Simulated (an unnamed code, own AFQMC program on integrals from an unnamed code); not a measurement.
# NiGe+ (quartet): AFQMC on the coupled-cluster ladder, def2-TZVP, part 2 of 2

unnamed code, Gaussian basis, and an in-house AFQMC program on its integrals; all values are calculated; def2-TZVP, frozen cores.

### 12 Phaseless AFQMC, CISD trial on UHF

It reads the integrals that the CCSD(T) run on this determinant wrote.

Command:

```console
> afqmc ham --method phaseless --trial cisd --walkers 2900 --populations 20 --least-time 60 --time-step 0.005 --steps-per-block 50 --equilibration-blocks 40 --max-blocks 4000 --target-error 0.00021 --factor-cut 1e-05 --start spin_pure --seed 789 --release-times 0.24,0.6,1.2,1.8,2.6 --release-step 0.04 --release-every 3 --taylor-order 6
```

Log:

```text
orbitals 70  electrons 8 5  factors 584 of 761
reference energy -3581.91659552 Eh
CCSD correlation -0.36419900 Eh in 31 cycles, weight of the determinant in the CISD state 0.8495
energy of the start -3582.281025 Eh
 block  time / (1/Eh)  mean weight  energy / Eh
     1     0.250  1.0002  -3582.280450
     2     0.500  1.0004  -3582.284666
     3     0.750  1.0001  -3582.287351
     4     1.000  0.9999  -3582.287735
     5     1.250  1.0008  -3582.291888
     6     1.500  0.9996  -3582.292604
     7     1.750  0.9994  -3582.292529
     8     2.000  0.9999  -3582.293040
     9     2.250  1.0000  -3582.293644
    10     2.500  0.9998  -3582.293161
    13     3.250  1.0000  -3582.298360
    17     4.250  0.9995  -3582.294673
    21     5.250  0.9998  -3582.295935
    25     6.250  0.9994  -3582.292730
    29     7.250  1.0007  -3582.296983
    33     8.250  1.0000  -3582.298022
    37     9.250  0.9999  -3582.295582
    41    10.250  0.9996  -3582.297427
    45    11.250  0.9994  -3582.297796
    49    12.250  1.0002  -3582.296687
    53    13.250  0.9995  -3582.298489
    57    14.250  0.9996  -3582.295258
    61    15.250  1.0002  -3582.295839
    65    16.250  1.0009  -3582.295658
    69    17.250  0.9999  -3582.298356
    73    18.250  1.0002  -3582.293577
    77    19.250  1.0003  -3582.299091
    81    20.250  1.0003  -3582.296788
    85    21.250  0.9993  -3582.297852
    89    22.250  0.9992  -3582.292306
    93    23.250  0.9995  -3582.295181
    97    24.250  1.0001  -3582.300626
   101    25.250  0.9997  -3582.296280
   105    26.250  0.9997  -3582.298563
   109    27.250  1.0003  -3582.291177
   113    28.250  1.0001  -3582.293659
   117    29.250  0.9991  -3582.296514
   121    30.250  1.0006  -3582.295113
   125    31.250  1.0005  -3582.296165
   129    32.250  1.0005  -3582.296559
   133    33.250  0.9984  -3582.299036
   137    34.250  1.0001  -3582.295479
   141    35.250  1.0002  -3582.298687
   145    36.250  0.9991  -3582.297313
   149    37.250  0.9997  -3582.297067
   153    38.250  1.0005  -3582.295778
   157    39.250  0.9992  -3582.296983
   161    40.250  1.0000  -3582.294354
   165    41.250  0.9999  -3582.296399
   169    42.250  1.0006  -3582.300544
   173    43.250  1.0000  -3582.295885
error from the spread of 20 populations
released: time / (1/Eh)  energy / Eh  error  mean overlap
  0.24  -3582.297039  0.000748  0.9955
  0.60  -3582.297654  0.000532  0.9947
  1.20  -3582.296808  0.000594  0.9924
  1.80  -3582.299633  0.000841  0.9846
  2.60  -3582.300920  0.002540  0.9967
energy -3582.296015 +/- 0.000287 Eh
```

Energy -97479.2405 ± 0.0078 eV. Caveats: constraint bias not in the error.

### 13 Phaseless AFQMC, single-determinant trial on UHF

It reads the integrals that the CCSD(T) run on this determinant wrote.

Command:

```console
> afqmc ham --method phaseless --trial hf --walkers 2900 --populations 20 --least-time 40 --time-step 0.005 --steps-per-block 20 --equilibration-blocks 160 --max-blocks 4000 --target-error 0.0010500000000000002 --factor-cut 1e-05 --start spin_pure --seed 8880 --taylor-order 6
```

Log:

```text
orbitals 70  electrons 8 5  factors 584 of 761
reference energy -3581.91659552 Eh
CCSD correlation -0.36419900 Eh in 31 cycles, weight of the determinant in the CISD state 0.8495
energy of the start -3581.916729 Eh
 block  time / (1/Eh)  mean weight  energy / Eh
     1     0.100  1.0033  -3582.081498
     2     0.200  1.0030  -3582.151659
     3     0.300  1.0028  -3582.189593
     4     0.400  1.0014  -3582.206248
     5     0.500  1.0026  -3582.224520
     6     0.600  1.0013  -3582.233322
     7     0.700  1.0016  -3582.243365
     8     0.800  1.0013  -3582.256479
     9     0.900  1.0008  -3582.265836
    10     1.000  0.9995  -3582.257890
    17     1.700  1.0003  -3582.269025
    25     2.500  0.9994  -3582.278169
    33     3.300  0.9997  -3582.289253
    41     4.100  1.0004  -3582.288829
    49     4.900  0.9996  -3582.298025
    57     5.700  0.9995  -3582.293350
    65     6.500  0.9995  -3582.288034
    73     7.300  1.0005  -3582.311738
    81     8.100  0.9998  -3582.290280
    89     8.900  1.0003  -3582.296072
    97     9.700  0.9996  -3582.293335
   105    10.500  0.9988  -3582.291764
   113    11.300  1.0000  -3582.298832
   121    12.100  1.0014  -3582.297814
   129    12.900  0.9995  -3582.302522
   137    13.700  1.0001  -3582.302389
   145    14.500  0.9990  -3582.292384
   153    15.300  1.0001  -3582.290401
   161    16.100  0.9997  -3582.301752
   169    16.900  0.9994  -3582.294265
   177    17.700  0.9998  -3582.292104
   185    18.500  1.0003  -3582.294404
   193    19.300  1.0007  -3582.304768
   201    20.100  1.0000  -3582.297590
   209    20.900  1.0005  -3582.295389
   217    21.700  0.9995  -3582.291647
   225    22.500  1.0004  -3582.300873
   233    23.300  1.0003  -3582.300423
   241    24.100  0.9997  -3582.295701
   249    24.900  1.0001  -3582.283666
   257    25.700  0.9997  -3582.283821
   265    26.500  0.9998  -3582.298592
   273    27.300  0.9999  -3582.281408
   281    28.100  1.0003  -3582.308276
   289    28.900  1.0000  -3582.293276
   297    29.700  1.0009  -3582.303392
   305    30.500  0.9993  -3582.293630
   313    31.300  0.9996  -3582.292764
   321    32.100  0.9994  -3582.294914
error from the spread of 20 populations
energy -3582.295537 +/- 0.001264 Eh
```

Energy -97479.2275 ± 0.0344 eV. Caveats: constraint bias not in the error.

### 14 Free-projection AFQMC, CISD trial on UHF

It reads the integrals that the CCSD(T) run on this determinant wrote.

Command:

```console
> afqmc ham --method free --trial cisd --walkers 2900 --time-step 0.03 --max-blocks 4000 --target-error 0.00042 --factor-cut 1e-05 --seed 1927 --times 0,0.21,0.42,0.81,1.2,1.8,2.4,3 --taylor-order 8
```

Log:

```text
orbitals 70  electrons 8 5  factors 584 of 761
reference energy -3581.91659552 Eh
CCSD correlation -0.36419900 Eh in 31 cycles, weight of the determinant in the CISD state 0.8495
repeat  energy at the last time / Eh  error
    10  -3582.296942  0.000778
    20  -3582.296279  0.000538
time / (1/Eh)  energy / Eh  error  mean overlap
  0.00  -3582.280809  0.000165  1.1770
  0.21  -3582.288933  0.000191  1.1753
  0.42  -3582.291500  0.000208  1.1780
  0.81  -3582.293579  0.000241  1.1838
  1.20  -3582.295093  0.000248  1.1831
  1.80  -3582.296683  0.000288  1.1795
  2.40  -3582.296676  0.000427  1.1795
  3.00  -3582.296831  0.000561  1.1871
energy -3582.296831 +/- 0.000561 Eh
```

Energy -97479.2627 ± 0.0153 eV. Caveats: remainder of the start not in the error.

### 15 All levels side by side

On the UHF determinant, counted from CCSDT(Q) (a yardstick, not exact):

| level | energy (eV) | from CCSDT(Q) (kJ/mol) | statistical error (kJ/mol) |
| --- | --- | --- | --- |
| HF | -97468.9160 | +1008.0 |  |
| MP2 | -97479.3707 | -0.7 |  |
| CCSD | -97478.8263 | +51.8 |  |
| CCSD(T) | -97479.2609 | +9.9 |  |
| CCSDT(Q) | -97479.3632 | 0.0 |  |
| Phaseless AFQMC, CISD trial, step 0.005, 2900 walkers | -97479.2405 | +11.8 | 0.8 |
| Phaseless AFQMC, single-determinant trial, step 0.005, 2900 walkers | -97479.2275 | +13.1 | 3.3 |
| Free-projection AFQMC, CISD trial, step 0.03, 2900 walkers | -97479.2627 | +9.7 | 1.5 |

The functionals' totals stand on their own zeros and serve differences with other points: PBE -97537.810 eV; r2SCAN -97551.907 eV; PBE0 -97539.096 eV; B3LYP -97555.210 eV; wB97M-V -97547.322 eV; B2PLYP -97533.395 eV.

### 16 Outcome

The summary covers parts 1 to 2.

| quantity | value |
| --- | --- |
| CCSD(T) on UHF from CCSDT(Q) | +9.9 kJ/mol |
| Phaseless AFQMC, CISD trial on UHF from CCSDT(Q) | +11.8 ± 0.8 kJ/mol |
| Phaseless AFQMC, single-determinant trial on UHF from CCSDT(Q) | +13.1 ± 3.3 kJ/mol |
| Free-projection AFQMC, CISD trial on UHF from CCSDT(Q) | +9.7 ± 1.5 kJ/mol |

**Reading.** On UHF the phaseless walk with the CISD trial lies +11.8 kJ/mol from CCSDT(Q), 16 times its error bar. Free projection has no constraint; at the last time it gives +9.7 ± 1.5 kJ/mol, and from a start that isn't spin pure other spins can mix in. Error bars are statistical and leave out the constraint, the time step and what remains of the start.
